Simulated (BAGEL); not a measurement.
**quartet CH6BNP: levels of theory compared**

We compute a comparison of 3 runs (UHF/STO-3G, UHF/3-21G, UHF/cc-pVDZ) of quartet CH6BNP. 

The calculation is run with BAGEL 1.2.2.

## (1) The structure to begin with

CH6BNP has 10 atoms, charge 0, and is taken as a quartet. As SMILES of the parent species, `C[N]BP`. The coordinates come from a GFN2-xTB relaxation. This is one conformer, not always the lowest. That shape belongs to the parent species and isn't relaxed for this state.

Bond lengths: C1–N2 1.393 Å, N2–B3 1.295 Å, B3–P4 2.021 Å, C1–H5 1.096 Å, C1–H6 1.095 Å, C1–H7 1.099 Å, B3–H8 1.166 Å, P4–H9 1.394 Å, P4–H10 1.393 Å. Some angles: C1–N2–B3 157.6°, N2–B3–P4 117.0°, N2–C1–H5 109.3°, N2–C1–H6 110.7°, N2–C1–H7 111.9°, N2–B3–H8 130.7°, P4–B3–H8 112.3°, B3–P4–H9 94.5°, B3–P4–H10 97.7°, H5–C1–H6 108.7°.

## (2) A single-point energy at UHF/STO-3G (density fitting with qzvpp-jkfit) (run 1)

The input, input.json:

```json
{ "bagel": [

{
  "title": "molecule",
  "basis": "sto-3g",
  "df_basis": "qzvpp-jkfit",
  "angstrom": true,
  "geometry": [
    { "atom": "C", "xyz": [      -1.036050,       1.247090,       0.335770 ] },
    { "atom": "N", "xyz": [       0.152630,       0.792080,      -0.231510 ] },
    { "atom": "B", "xyz": [       0.998600,      -0.060660,      -0.715900 ] },
    { "atom": "P", "xyz": [       0.552840,      -2.020400,      -0.501980 ] },
    { "atom": "H", "xyz": [      -1.394300,       2.118980,      -0.223090 ] },
    { "atom": "H", "xyz": [      -0.879140,       1.539200,       1.379380 ] },
    { "atom": "H", "xyz": [      -1.827400,       0.485090,       0.296060 ] },
    { "atom": "H", "xyz": [       2.027010,       0.103660,      -1.240610 ] },
    { "atom": "H", "xyz": [       1.670630,      -2.301790,       0.281860 ] },
    { "atom": "H", "xyz": [      -0.264830,      -1.903250,       0.620020 ] }
  ]
},

{
  "title": "uhf",
  "charge": 0,
  "nopen": 3
},

{
  "title": "print",
  "file": "orbitals.molden",
  "orbitals": true
}

]}
```

Command:

```
$ BAGEL_NUM_THREADS=1 BAGEL input.json > input.out
```

Log:

```text
* using 1 threads per process

  ===============================================================
  ===============================================================

  *** Geometry ***

  { "atom" : "C", "xyz" : [     -1.957851,      2.356659,      0.634513 ] },
  { "atom" : "N", "xyz" : [      0.288429,      1.496814,     -0.437490 ] },
  { "atom" : "B", "xyz" : [      1.887081,     -0.114631,     -1.352855 ] },
[... 6 lines of this table left out ...]
  { "atom" : "H", "xyz" : [     -0.500456,     -3.596621,      1.171668 ] },

  Number of auxiliary basis functions:      463

  Since a DF basis is specified, we compute 2- and 3-index integrals:
    o Being stored without compression. Storage requirement is 0.003 GB

  Number of basis functions:       30
  Number of electrons      :       39

    * METHOD: MOLECULE                             0.26

  *** Open-shell HF ***

  === Nuclear Repulsion ===
   138.4665429488

      * DIIS with orbital gradients will be used.

  === UHF iteration (sto-3g) ===
      0       -455.51178623          0.03131920           0.05
      1       -455.62546139          0.01634747           0.05
      2       -455.66087592          0.00690725           0.05
[... 20 lines of this table left out ...]
     23       -455.68077808          0.00000001           0.05
    * SCF iteration converged.

    * S^2 (UHF) is 3.7829

    * Permanent dipole moment:
           (    1.193749,    -0.761414,    -0.769820) a.u.

    * METHOD: UHF                                  1.35

    * METHOD: PRINT                                0.00

  ===============================================================
```

Run time: 1.8 s. Hardware: 1 thread of Arm Neoverse N1, shared host; peak memory 0.082 GiB.

## (3) The energy at UHF/3-21G (density fitting with qzvpp-jkfit) (run 2)

The input, input.json:

```json
{ "bagel" : [

{
  "title" : "molecule",
  "basis" : "3-21g",
  "df_basis" : "qzvpp-jkfit",
  "angstrom" : "true",
  "geometry" : [
    { "atom" : "C", "xyz" : [      -1.036050,       1.247090,       0.335770 ] },
    { "atom" : "N", "xyz" : [       0.152630,       0.792080,      -0.231510 ] },
    { "atom" : "B", "xyz" : [       0.998600,      -0.060660,      -0.715900 ] },
    { "atom" : "P", "xyz" : [       0.552840,      -2.020400,      -0.501980 ] },
    { "atom" : "H", "xyz" : [      -1.394300,       2.118980,      -0.223090 ] },
    { "atom" : "H", "xyz" : [      -0.879140,       1.539200,       1.379380 ] },
    { "atom" : "H", "xyz" : [      -1.827400,       0.485090,       0.296060 ] },
    { "atom" : "H", "xyz" : [       2.027010,       0.103660,      -1.240610 ] },
    { "atom" : "H", "xyz" : [       1.670630,      -2.301790,       0.281860 ] },
    { "atom" : "H", "xyz" : [      -0.264830,      -1.903250,       0.620020 ] }
  ]
},

{
  "title" : "uhf",
  "nopen" : 3
},

{
  "title" : "print",
  "file" : "orbitals.molden",
  "orbitals" : "true"
}

]}
```

Command:

```
$ BAGEL_NUM_THREADS=1 BAGEL input.json > input.out
```

Log:

```text
* using 1 threads per process

  ===============================================================
  ===============================================================

  *** Geometry ***

  { "atom" : "C", "xyz" : [     -1.957851,      2.356659,      0.634513 ] },
  { "atom" : "N", "xyz" : [      0.288429,      1.496814,     -0.437490 ] },
  { "atom" : "B", "xyz" : [      1.887081,     -0.114631,     -1.352855 ] },
[... 6 lines of this table left out ...]
  { "atom" : "H", "xyz" : [     -0.500456,     -3.596621,      1.171668 ] },

  Number of auxiliary basis functions:      463

  Since a DF basis is specified, we compute 2- and 3-index integrals:
    o Being stored without compression. Storage requirement is 0.010 GB

  Number of basis functions:       52
  Number of electrons      :       39

    * METHOD: MOLECULE                             0.27

  *** Open-shell HF ***

  === Nuclear Repulsion ===
   138.4665429488

      * DIIS with orbital gradients will be used.

  === UHF iteration (3-21g) ===
      0       -458.37151559          0.04223739           0.10
      1       -458.46817355          0.03254232           0.09
      2       -458.51774934          0.02566564           0.09
[... 22 lines of this table left out ...]
     25       -458.58765610          0.00000001           0.09
    * SCF iteration converged.

    * S^2 (UHF) is 3.7918

    * Permanent dipole moment:
           (    1.381436,    -1.405674,    -1.089616) a.u.

    * METHOD: UHF                                  2.60

    * METHOD: PRINT                                0.01

  ===============================================================
```

Run time: 3.3 s. Hardware: 1 thread of Arm Neoverse N1, shared host; peak memory 0.082 GiB.

## (4) The energy at UHF/cc-pVDZ (density fitting with qzvpp-jkfit) (run 3)

The input, calc.json:

```json
{ "bagel": [

{
  "title": "molecule",
  "basis": "cc-pvdz.json",
  "df_basis": "qzvpp-jkfit",
  "angstrom": true,
  "geometry": [
    { "atom": "C", "xyz": [   -1.036050,    1.247090,    0.335770 ] },
    { "atom": "N", "xyz": [    0.152630,    0.792080,   -0.231510 ] },
    { "atom": "B", "xyz": [    0.998600,   -0.060660,   -0.715900 ] },
    { "atom": "P", "xyz": [    0.552840,   -2.020400,   -0.501980 ] },
    { "atom": "H", "xyz": [   -1.394300,    2.118980,   -0.223090 ] },
    { "atom": "H", "xyz": [   -0.879140,    1.539200,    1.379380 ] },
    { "atom": "H", "xyz": [   -1.827400,    0.485090,    0.296060 ] },
    { "atom": "H", "xyz": [    2.027010,    0.103660,   -1.240610 ] },
    { "atom": "H", "xyz": [    1.670630,   -2.301790,    0.281860 ] },
    { "atom": "H", "xyz": [   -0.264830,   -1.903250,    0.620020 ] }
  ]
},
{ "title": "uhf", "nopen": 3 },
{ "title": "print", "file": "orbitals.molden", "orbitals": true }

]}
```

The basis set cc-pVDZ is read from a file made from the Basis Set Exchange's data (not shown).

Command:

```
$ BAGEL_NUM_THREADS=1 BAGEL calc.json > calc.out
```

Log:

```text
* using 1 threads per process

  ===============================================================
  ===============================================================

  *** Geometry ***

  { "atom" : "C", "xyz" : [     -1.957851,      2.356659,      0.634513 ] },
  { "atom" : "N", "xyz" : [      0.288429,      1.496814,     -0.437490 ] },
  { "atom" : "B", "xyz" : [      1.887081,     -0.114631,     -1.352855 ] },
[... 6 lines of this table left out ...]
  { "atom" : "H", "xyz" : [     -0.500456,     -3.596621,      1.171668 ] },

  Number of auxiliary basis functions:      463

  Since a DF basis is specified, we compute 2- and 3-index integrals:
    o Being stored without compression. Storage requirement is 0.030 GB

  Number of basis functions:       90
  Number of electrons      :       39

    * METHOD: MOLECULE                             0.38

  *** Open-shell HF ***

  === Nuclear Repulsion ===
   138.4665429488

      * DIIS with orbital gradients will be used.

  === UHF iteration (cc-pvdz.json) ===
      0       -460.50956153          0.04206237           0.18
      1       -459.85504977          0.07375371           0.18
      2       -458.75197156          0.09205865           0.18
[... 43 lines of this table left out ...]
     46       -461.00309092          0.00000001           0.18
    * SCF iteration converged.

    * S^2 (UHF) is 3.8154

    * Permanent dipole moment:
           (    0.788755,    -0.888840,    -0.039156) a.u.

    * METHOD: UHF                                  8.78

    * METHOD: PRINT                                0.03

  ===============================================================
```

Wall time 9.6 s (1 thread of Arm Neoverse N1, shared host); peak memory 0.12 GiB.

## (5) All runs side by side

```
run                                           level  energy (Eh)  dipole moment (D)   ⟨S²⟩  wall time
  1   UHF/STO-3G (density fitting with qzvpp-jkfit)  -455.680778               4.10  3.783      1.8 s
  2    UHF/3-21G (density fitting with qzvpp-jkfit)  -458.587656               5.72  3.792      3.3 s
  3  UHF/cc-pVDZ (density fitting with qzvpp-jkfit)  -461.003091               3.02  3.815      9.6 s
```

## (6) Summary of results

| quantity | value |
| --- | --- |
| run 3: total energy | -461.00309 Eh |
| run 3: dipole moment | 3.02 D |
| run 3: ⟨S²⟩ | 3.815 |

The dipole moment runs from 3.02 D (UHF/cc-pVDZ) to 5.72 D (UHF/3-21G). In run 1 the basis is minimal, so dipoles, gaps and forces are rough. All runs together took 15 s, the longest 9.6 s.
